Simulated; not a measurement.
# Na2Ru: the cost of one run

Computed with an electronic-structure code (DFT PBE, scalar-relativistic, plane waves, PAW, unless a step's input says otherwise).

### Step 1. The starting structure

Symmetry: P-3m1, No. 164, trigonal system. Conventional cell: a = 4.398 Å, b = 4.398 Å, c = 3.154 Å, α = 90.00°, β = 90.00°, γ = 120.00°. Around Na (site symmetry 3m) lie 3 Na at 2.54 Å. Around Ru (site symmetry -3m) lie 12 Na at 2.95 to 3.03 Å and 2 Ru at 3.15 Å.

Structure file:

```cif
data_structure
_symmetry_space_group_name_H-M 'P 1'
_symmetry_Int_Tables_number 1
_cell_length_a 4.3983
_cell_length_b 4.3983
_cell_length_c 3.1541
_cell_angle_alpha 90.000
_cell_angle_beta 90.000
_cell_angle_gamma 120.000
_cell_volume 52.84
loop_
_atom_site_label
_atom_site_type_symbol
_atom_site_fract_x
_atom_site_fract_y
_atom_site_fract_z
_atom_site_occupancy
Na1 Na 0.33333 0.66667 0.47830 1
Na2 Na 0.66667 0.33333 0.52170 1
Ru1 Ru 0.00000 0.00000 0.00000 1
```

This is candidate A: YCd2 type (P-3m1, No. 164).

(A quick probe on a coarse mesh, which set the mesh and smearing, is not shown.)

### Step 3. Coarse relaxation (candidate A)

File input.yaml:

```yaml
crystal:
  lattice:
    - [4.3983132231, 0.0, 0.0]
    - [-2.1991566115, 3.809050985, 0.0]
    - [0.0, 0.0, 3.1541354281]
  atoms:
    - { symbol: Na, position: [0.3333333333, 0.6666666667, 0.4783] }
    - { symbol: Na, position: [0.6666666667, 0.3333333333, 0.5217] }
    - { symbol: Ru, position: [0.0, 0.0, 0.0] }
basis:
  ecutwfc: 420
kpoints:
  mp_grid: { grid: [6, 6, 6] }
hamiltonian:
  xc: pbe
scf:
  occupations: { method: gaussian, width: 0.1 }
  lower_state_search: "off"
output:
  forces: true
  stress: true
  eigenvalues: true
relax:
  adjacent_minimum: "off"
  f_tol: 0.04
  max_steps: 70
  cell: { stress_tol: 0.4 }
```

Launch:

```bash
$ dft run input.yaml --threads 1 --pin off --max-ram 2560MiB --backend cpu --events-out ev --progress --plain --runs-dir out
```

**Question.** How long does this run take on 1 thread of Intel Xeon 6975P-C (Granite Rapids), shared host, and how much memory does it need?

About 20 s, with a peak of 0.37 GiB.
